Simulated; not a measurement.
# In5GaN6: one candidate of a structure search

Aim: relax a trial structure of In5GaN6 and see where it ends.

Method: DFT PBE, scalar-relativistic, plane waves, PAW.

## Step 1: The starting structure

It takes space group P4/mmm (No. 123, tetragonal). The conventional cell has a = 3.659 Å, b = 3.659 Å, c = 15.523 Å, α = 90.00°, β = 90.00°, γ = 90.00°. In (site symmetry 4mm) has 6 N at 2.59 Å as nearest neighbours. In (site symmetry 4/mmm) is surrounded by 6 N at 2.59 Å. Around Ga (site symmetry 4/mmm) lie 6 N at 2.59 Å. Around N (site symmetry 4/mmm) lie 6 In at 2.59 Å. N (site symmetry 4mm) has 6 In at 2.59 Å as nearest neighbours. N (site symmetry 4mm) is surrounded by 5 In at 2.59 Å and 1 Ga at 2.59 Å. N (site symmetry 4/mmm) has 4 Ga at 2.59 Å and 2 In at 2.59 Å as nearest neighbours.

Coordinates:

```
In Ga N
1.0
     3.65877    0.00000    0.00000
     0.00000    3.65877    0.00000
     0.00000    0.00000   15.52283
In Ga N
5 1 6
Direct
  0.00000 0.00000 0.16667
  0.50000 0.50000 0.33333
  0.50000 0.50000 0.66667
  0.00000 0.00000 0.83333
  0.50000 0.50000 0.00000
  0.00000 0.00000 0.50000
  0.00000 0.00000 0.00000
  0.50000 0.50000 0.16667
  0.00000 0.00000 0.33333
  0.50000 0.50000 0.50000
  0.00000 0.00000 0.66667
  0.50000 0.50000 0.83333
```


## Step 2: Probe: one point on a coarse mesh

File input.yaml:

```yaml
crystal:
  lattice:
    - [3.65876661, 0.0, 0.0]
    - [0.0, 3.65876661, 0.0]
    - [0.0, 0.0, 15.52283207]
  atoms:
    - { symbol: In, position: [0.0, 0.0, 0.16666667] }
    - { symbol: In, position: [0.5, 0.5, 0.33333333] }
    - { symbol: In, position: [0.5, 0.5, 0.66666667] }
    - { symbol: In, position: [0.0, 0.0, 0.83333333] }
    - { symbol: In, position: [0.5, 0.5, 0.0] }
    - { symbol: Ga, position: [0.0, 0.0, 0.5] }
    - { symbol: "N", position: [0.0, 0.0, 0.0] }
    - { symbol: "N", position: [0.5, 0.5, 0.16666667] }
    - { symbol: "N", position: [0.0, 0.0, 0.33333333] }
    - { symbol: "N", position: [0.5, 0.5, 0.5] }
    - { symbol: "N", position: [0.0, 0.0, 0.66666667] }
    - { symbol: "N", position: [0.5, 0.5, 0.83333333] }
basis:
  ecutwfc: 420
kpoints:
  mp_grid: { grid: [6, 6, 1] }
hamiltonian:
  xc: pbe
scf:
  occupations: { method: gaussian, width: 0.1 }
  lower_state_search: "off"
output:
  forces: true
  stress: true
  eigenvalues: true
```

Command:

```console
$ dft run input.yaml --threads 1 --pin off --max-ram 2560MiB --backend cpu --events-out ev --progress --plain --runs-dir out
```

Standard output, cut to the lines that bear on the results:

```text
Warning: RAYON_NUM_THREADS=1 ignored (pool sized by the plan → 1); use --threads N
[...]
Pseudopotentials: kind: paw
Pseudopotential: In, paw, valence charge 13, recommended cutoff 420 eV (normal), In.paw
Pseudopotential: Ga, paw, valence charge 13, recommended cutoff 420 eV (normal), Ga.paw
Pseudopotential: N, paw, valence charge 5, recommended cutoff 420 eV (normal), N.paw
Functional definition: PBE
[...]
Crystal: 12 atoms, lattice volume = 207.798 Å³
Basis set: ecut = 420 eV, 4043 PW (Γ), exchange–correlation on 50×50×216 points (8 copies of the dense FFT grid, shifted against one another)
Bands: 66, of which v1, the nominal top of the filled ones, is band 54 counted from 1 (53 counted from 0)
[...]
Entropy (-TS):   -0.026341 eV (-2.195 meV/atom)
Fermi energy:    7.586264 eV
[...]
--- Forces (eV/Å), atoms counted from 1 ---
  atom   1  In    -0.00000000     0.00000000    -0.01306338
  atom   2  In    -0.00000000     0.00000000     0.25523323
  atom   3  In    -0.00000000     0.00000000    -0.25523323
  atom   4  In    -0.00000000     0.00000000     0.01306338
  atom   5  In     0.00000000     0.00000000     0.00000000
  atom   6  Ga     0.00000000     0.00000000     0.00000000
  atom   7  N     -0.00000000     0.00000000     0.00000000
  atom   8  N      0.00000000     0.00000000    -0.00992891
[...]
--- Stress (GPa, compression-positive) ---
      -22.788581       0.000000       0.000000
        0.000000     -22.788581       0.000000
        0.000000       0.000000     -23.097014
  P = ⅓ Tr σ = -22.8914 GPa (-228.914 kbar)
--- Band table (eV; the first three rows and the last of 10) ---
[...]
```

Wall time 16 s (1 thread of Intel Xeon at 2.50GHz (Skylake/Cascade Lake), shared host); peak memory 0.52 GiB.

Read-out: pressure -22.9 GPa, largest force 0.26 eV/Å, gap on this mesh none (metal). A guess like this is first relaxed loosely on the coarse mesh.

## Step 3: Spin check on a coarse mesh

File input.yaml:

```yaml
crystal:
  lattice:
    - [3.65876661, 0.0, 0.0]
    - [0.0, 3.65876661, 0.0]
    - [0.0, 0.0, 15.52283207]
  atoms:
    - { symbol: In, position: [0.0, 0.0, 0.16666667] }
    - { symbol: In, position: [0.5, 0.5, 0.33333333] }
    - { symbol: In, position: [0.5, 0.5, 0.66666667] }
    - { symbol: In, position: [0.0, 0.0, 0.83333333] }
    - { symbol: In, position: [0.5, 0.5, 0.0] }
    - { symbol: Ga, position: [0.0, 0.0, 0.5] }
    - { symbol: "N", position: [0.0, 0.0, 0.0], spin: 1.0 }
    - { symbol: "N", position: [0.5, 0.5, 0.16666667], spin: 1.0 }
    - { symbol: "N", position: [0.0, 0.0, 0.33333333], spin: 1.0 }
    - { symbol: "N", position: [0.5, 0.5, 0.5], spin: 1.0 }
    - { symbol: "N", position: [0.0, 0.0, 0.66666667], spin: 1.0 }
    - { symbol: "N", position: [0.5, 0.5, 0.83333333], spin: 1.0 }
basis:
  ecutwfc: 420
kpoints:
  mp_grid: { grid: [6, 6, 1] }
hamiltonian:
  xc: pbe
scf:
  occupations: { method: gaussian, width: 0.1 }
  lower_state_search: "off"
output:
  forces: true
  stress: true
  eigenvalues: true
  populations: true
magnetization:
  spin_polarized: true
```

Command:

```console
$ dft run input.yaml --threads 1 --pin off --max-ram 2560MiB --backend cpu --events-out ev --progress --plain --runs-dir out
```

Standard output, cut to the lines that bear on the results:

```text
[...]
SCF converged after 25 iterations
Magnetization: -0.0000 μB (54.0000 up, 54.0000 down)
Absolute magnetization: 0.0001 μB (∫|ρ↑−ρ↓|, with the PAW one-centre terms)
Spin contamination: 0.0000 ħ² per cell (⟨S²⟩ above its minimum at these occupations)
[...]
Free energy (F): -34066.663015 eV
[...]
E sigma→0 (E₀):  -34066.649846 eV
Entropy (-TS):   -0.026338 eV (-2.195 meV/atom)
Fermi energy:    7.586259 eV
[...]
  site symbol       q [e]    m [muB]
     0     In     12.2256     0.0000
     1     In     12.2089     0.0000
     2     In     12.2089     0.0000
     3     In     12.2256     0.0000
     4     In     12.2241     0.0000
     5     Ga     12.4365     0.0000
     6      N      5.7391    -0.0000
     7      N      5.7380    -0.0000
     8      N      5.7064    -0.0000
     9      N      5.6232    -0.0000
    10      N      5.7064    -0.0000
    11      N      5.7380    -0.0000
  spilling = 0.002030 (of n_electrons = 108.000000)
```

It took 74 s on 1 thread of Intel Xeon at 2.50GHz (Skylake/Cascade Lake), shared host; peak memory 0.65 GiB.

By site:

```tsv
atom	Löwdin electrons
In1	12.23
In2	12.21
In3	12.21
In4	12.23
In5	12.22
Ga6	12.44
N7	5.74
N8	5.74
N9	5.71
N10	5.62
N11	5.71
N12	5.74
```

The Löwdin counts miss 0.22 of the 108 electrons, which the atomic orbitals do not span, so they are no charges.

The same cell is solved with trial moments on N. The largest site moment that stays is 0.00 μB and the cell's total 0.00 μB. The workflow keeps spin only above 0.25 μB on a site, so the next run goes without spin.

[end of part 1 of 4]
